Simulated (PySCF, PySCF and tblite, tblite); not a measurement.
# C5H7NO3: a path driven as rotation about a bond, and NMR exchange, part 2 of 2

PySCF and tblite. Atoms count from 0.

## Step 8: Shieldings: PBE0/pcSseg-1

Job settings and geometry (Å):

```
{"job": {"kind": "nmr", "xc": "PBE0", "basis": "pcSseg-1", "pop": false}, "charge": 0, "multiplicity": 1}
C     -0.997700     1.657131     0.656805
N     -0.750123     0.244779     0.391914
C     -1.351139    -0.619303     1.401041
C      0.589561    -0.030607     0.185788
C      1.245811    -0.483280    -0.887329
O      2.575690    -0.592722    -0.590479
C      2.735094    -0.196466     0.697467
O      3.767091    -0.165090     1.283629
O      1.536641     0.153777     1.199698
H     -2.074179     1.816755     0.658481
H     -0.584694     1.984481     1.618189
H     -0.555252     2.248408    -0.142544
H     -0.959326    -0.428409     2.407039
H     -1.161634    -1.657225     1.134329
H     -2.425407    -0.445435     1.398051
H      0.922249    -0.753914    -1.868937
```

Standard output:

```text
coarse grid: 14096 points
cycle   1  E = -474.3053816806  dE =  1.909e+00  |g| = 9.928e-01  |ddm| = 3.684e+00
cycle   2  E = -473.9114927119  dE =  3.939e-01  |g| = 1.778e+00  |ddm| = 1.592e+00
cycle   3  E = -474.4706721415  dE = -5.592e-01  |g| = 2.924e-01  |ddm| = 1.180e+00
cycle   4  E = -474.4850349812  dE = -1.436e-02  |g| = 9.727e-02  |ddm| = 2.307e-01
cycle   5  E = -474.4865468492  dE = -1.512e-03  |g| = 1.704e-02  |ddm| = 5.845e-02
cycle   6  E = -474.4866057533  dE = -5.890e-05  |g| = 6.664e-03  |ddm| = 1.983e-02
cycle   7  E = -474.4866145512  dE = -8.798e-06  |g| = 1.944e-03  |ddm| = 6.008e-03
final grid: 138264 points
cycle   8  E = -474.5700890033  dE = -2.387e-05  |g| = 1.533e-02  |ddm| = 3.363e-02
cycle   9  E = -474.5700381140  dE =  5.089e-05  |g| = 2.274e-02  |ddm| = 2.411e-02
cycle  10  E = -474.5701312121  dE = -9.310e-05  |g| = 2.022e-03  |ddm| = 1.463e-02
cycle  11  E = -474.5701319692  dE = -7.572e-07  |g| = 4.484e-04  |ddm| = 1.364e-03
cycle  12  E = -474.5701320001  dE = -3.087e-08  |g| = 1.628e-04  |ddm| = 3.663e-04
cycle  13  E = -474.5701320052  dE = -5.145e-09  |g| = 2.679e-05  |ddm| = 1.149e-04
cycle  14  E = -474.5701320053  dE = -1.006e-10  |g| = 1.354e-05  |ddm| = 2.760e-05
converged SCF energy = -474.5701320053

GIAO shielding tensors (ppm)
atom      isotropic    diamagn.    paramagn.     s11        s22        s33       span
  0 C      140.991     247.158    -106.167    115.366    122.674    184.934     69.568
  1 N      222.118     321.758     -99.640    178.896    235.691    251.766     72.870
  2 C      140.992     247.159    -106.167    115.369    122.679    184.927     69.558
  3 C       28.112     255.023    -226.910    -52.935     63.958     73.314    126.249
  4 C       56.962     255.142    -198.180     -9.605     71.257    109.235    118.839
  5 O      110.979     397.880    -286.901    -22.480    159.178    196.239    218.718
  6 C       30.498     247.094    -216.596    -63.881     40.191    115.184    179.065
  7 O       38.596     393.263    -354.666   -131.568    -50.388    297.745    429.313
  8 O      102.543     403.022    -300.478    -14.404    105.284    216.749    231.153
  9 H       29.088      30.053      -0.964     25.061     26.580     35.624     10.563
 10 H       28.825      29.662      -0.837     24.595     27.700     34.179      9.585
 11 H       29.078      30.334      -1.256     25.110     26.819     35.306     10.197
 12 H       28.825      29.662      -0.838     24.594     27.700     34.180      9.585
 13 H       29.078      30.335      -1.257     25.109     26.819     35.307     10.197
 14 H       29.088      30.053      -0.965     25.061     26.580     35.624     10.563
 15 H       24.955      32.161      -7.206     22.779     25.184     26.903      4.124
```

Wall time 39 s (1 thread of Arm Neoverse N1, shared host); peak memory 0.86 GiB.

This run: HOMO -7.17 eV, LUMO 0.09 eV; dipole 5.00 D.

## Step 9: Single-point energy, saddle of leg 1: PBE0/pcSseg-1

Job settings and geometry (Å):

```
{"job": {"kind": "sp", "xc": "PBE0", "basis": "pcSseg-1", "pop": false}, "charge": 0, "multiplicity": 1}
C     -1.616290    -0.909988     0.397475
N     -0.746274     0.253331     0.420419
C     -1.262341     1.372295    -0.349244
C      0.587457    -0.040884     0.153507
C      1.261232    -0.494021    -0.913841
O      2.587024    -0.595349    -0.593944
C      2.718770    -0.194713     0.695475
O      3.739440    -0.155497     1.300057
O      1.503754     0.149091     1.171084
H     -2.580368    -0.619784     0.811336
H     -1.768751    -1.307391    -0.615056
H     -1.188080    -1.688672     1.024788
H     -1.387965     1.134384    -1.414121
H     -0.583724     2.216684    -0.250814
H     -2.228965     1.651680     0.066085
H      0.965080    -0.771167    -1.903207
```

Standard output:

```text
coarse grid: 14096 points
cycle   1  E = -474.2988186113  dE =  1.923e+00  |g| = 9.959e-01  |ddm| = 3.653e+00
cycle   2  E = -473.9043018412  dE =  3.945e-01  |g| = 1.782e+00  |ddm| = 1.583e+00
cycle   3  E = -474.4660937434  dE = -5.618e-01  |g| = 2.910e-01  |ddm| = 1.147e+00
cycle   4  E = -474.4803854993  dE = -1.429e-02  |g| = 9.688e-02  |ddm| = 2.359e-01
cycle   5  E = -474.4818844629  dE = -1.499e-03  |g| = 1.650e-02  |ddm| = 5.536e-02
cycle   6  E = -474.4819424578  dE = -5.799e-05  |g| = 5.865e-03  |ddm| = 1.859e-02
cycle   7  E = -474.4819495424  dE = -7.085e-06  |g| = 1.604e-03  |ddm| = 5.656e-03
final grid: 138264 points
cycle   8  E = -474.5645566045  dE = -2.408e-05  |g| = 1.537e-02  |ddm| = 2.638e-02
cycle   9  E = -474.5645072721  dE =  4.933e-05  |g| = 2.258e-02  |ddm| = 2.443e-02
cycle  10  E = -474.5645990801  dE = -9.181e-05  |g| = 1.892e-03  |ddm| = 1.481e-02
cycle  11  E = -474.5645997500  dE = -6.698e-07  |g| = 4.512e-04  |ddm| = 1.308e-03
cycle  12  E = -474.5645997826  dE = -3.262e-08  |g| = 1.526e-04  |ddm| = 3.766e-04
cycle  13  E = -474.5645997872  dE = -4.622e-09  |g| = 2.538e-05  |ddm| = 1.202e-04
cycle  14  E = -474.5645997873  dE = -1.016e-10  |g| = 1.127e-05  |ddm| = 2.537e-05
converged SCF energy = -474.5645997873
```

Run time: 20 s. Hardware: 1 thread of Arm Neoverse N1, shared host; peak memory 0.68 GiB.

In short: HOMO -7.15 eV, LUMO -0.02 eV; dipole 6.02 D.

## Step 10: Barriers, rates and exchange

Job settings and geometry (Å):

```
{"job": {"smiles": "CN(C)c1coc(=O)o1", "charge": 0, "mult": 1, "motion": "rotation", "what": "aryl amine", "atoms": [3, 1], "drives": [{"terms": [["t", [4, 3, 1, 0], 0.25], ["t", [4, 3, 1, 2], 0.25], ["t", [8, 3, 1, 0], 0.25], ["t", [8, 3, 1, 2], 0.25]], "by": 180, "n": 12}], "flip": [3, 1], "study": "path", "level": {"kind": "nmr", "xc": "PBE0", "basis": "pcSseg-1"}, "fields": [200, 270, 700], "first": 4, "seed": 548, "kind": "path"}, "charge": 0, "multiplicity": 1}
C     -1.687746    -0.880209    -0.277847
N     -0.755639     0.112793     0.202602
C     -1.185693     1.491598     0.109764
C      0.567137    -0.163347     0.046671
C      1.238049    -1.292617    -0.260216
O      2.596355    -1.021628    -0.163818
C      2.728224     0.259115     0.184198
O      3.748498     0.846912     0.353082
O      1.488896     0.816750     0.317875
H     -2.679218    -0.627206     0.092636
H     -1.719746    -0.929137    -1.372265
H     -1.405845    -1.856592     0.110696
H     -1.367882     1.793158    -0.927928
H     -0.419878     2.133944     0.536274
H     -2.107095     1.608894     0.679136
H      0.953984    -2.283482    -0.529212
```

Standard output:

```text
stationary points (kcal/mol above the start)
  n  kind          group   xTB      DFT    lowest mode
  0  minimum      C1       0.00     0.00      69.1
  1  saddle       Cs       8.22     5.01     -88.0
  2  saddle       Cs       5.39     1.55     -51.4
  3  minimum      C1       0.00     0.00      69.2

GFN2-xTB energies: T/K, barrier G, reaction G (kcal/mol), k forward, k back (1/s)
 150.00     5.50    -0.00   3.04e+04   2.99e+04
 200.00     5.63    -0.01   2.91e+06   2.88e+06
 250.00     5.79    -0.01   4.54e+07   4.49e+07
 298.15     5.96    -0.01   2.71e+08   2.68e+08
 350.00     6.15    -0.01   1.08e+09   1.07e+09
 400.00     6.34    -0.01   2.95e+09   2.92e+09
 500.00     6.75    -0.01   1.24e+10   1.23e+10

PBE0/pcSseg-1 + D3(BJ) energies: T/K, barrier G, reaction G (kcal/mol), k forward, k back (1/s)
 150.00     1.66    -0.00    1.2e+10   1.19e+10
 200.00     1.79    -0.01    4.6e+10   4.53e+10
 250.00     1.95    -0.01   1.04e+11   1.02e+11
 298.15     2.11    -0.01   1.76e+11   1.74e+11
 350.00     2.30    -0.01   2.68e+11   2.65e+11
 400.00     2.50    -0.01   3.65e+11   3.61e+11
 500.00     2.91    -0.01   5.76e+11    5.7e+11
```

Barriers by level (kcal/mol; entropies in cal/(mol K)). Zero-point and thermal terms come from xTB in every row. ΔG‡ leaves symmetry out; the rate counts one path and all 2 saddles; effective ΔG‡, where given, is the barrier that would give that rate by Eyring's equation alone:

| level | ΔE‡ | with zero-point | ΔH‡ | ΔS‡ | ΔG‡ (298 K) | ΔE of reaction | k at 298 K (1/s) | effective ΔG‡ |
| --- | --- | --- | --- | --- | --- | --- | --- | --- |
| GFN2-xTB | 5.39 | 5.28 | 4.63 | -4.4 | 5.96 | 0.00 | 2.7e+08 | 5.95 |
| PBE0/pcSseg-1 + D3(BJ) | 1.55 | 1.44 | 0.79 | -4.4 | 2.11 | 0.00 | 1.8e+11 | 2.11 |

Sites that the driver pairs across this motion, and where their lines would merge (no couplings; faster rotations or exchange between molecules can average them sooner):

| nucleus | sites: shielding (ppm) | proton frequency (MHz) | spread (Hz) | coalescence (K) | lines at 298 K |
| --- | --- | --- | --- | --- | --- |
| $^{1}$H | H9, H10, H11: 29.18; H12, H13, H14: 28.74 | 200 | 87 | below 40 | 1 |
| $^{1}$H | H9, H10, H11: 29.18; H12, H13, H14: 28.74 | 270 | 117 | below 40 | 1 |
| $^{1}$H | H9, H10, H11: 29.18; H12, H13, H14: 28.74 | 700 | 304 | below 40 | 1 |
| $^{13}$C | C0: 149.7; C2: 148.3 | 200 | 70 | below 40 | 1 |
| $^{13}$C | C0: 149.7; C2: 148.3 | 270 | 95 | below 40 | 1 |
| $^{13}$C | C0: 149.7; C2: 148.3 | 700 | 246 | below 40 | 1 |

## Step 11: What came out

What follows sums up all 2 parts.

| quantity | value |
| --- | --- |
| barrier (PBE0/pcSseg-1 + D3(BJ)) | ΔE‡ 1.6, ΔG‡(298 K) 2.1 kcal/mol |
| barrier (GFN2-xTB) | ΔE‡ 5.4 kcal/mol |
| rate at 298 K | 1.8e+11 s⁻¹ |
| end of the path | the start, renumbered or mirrored |

What this shows: The barrier is 1.6 kcal/mol at the DFT level (xTB: 5.4); with thermal terms and the count of paths the DFT value gives a rate of 1.8e+11 s⁻¹ at 298 K. An error of 1.4 kcal/mol changes that rate tenfold.
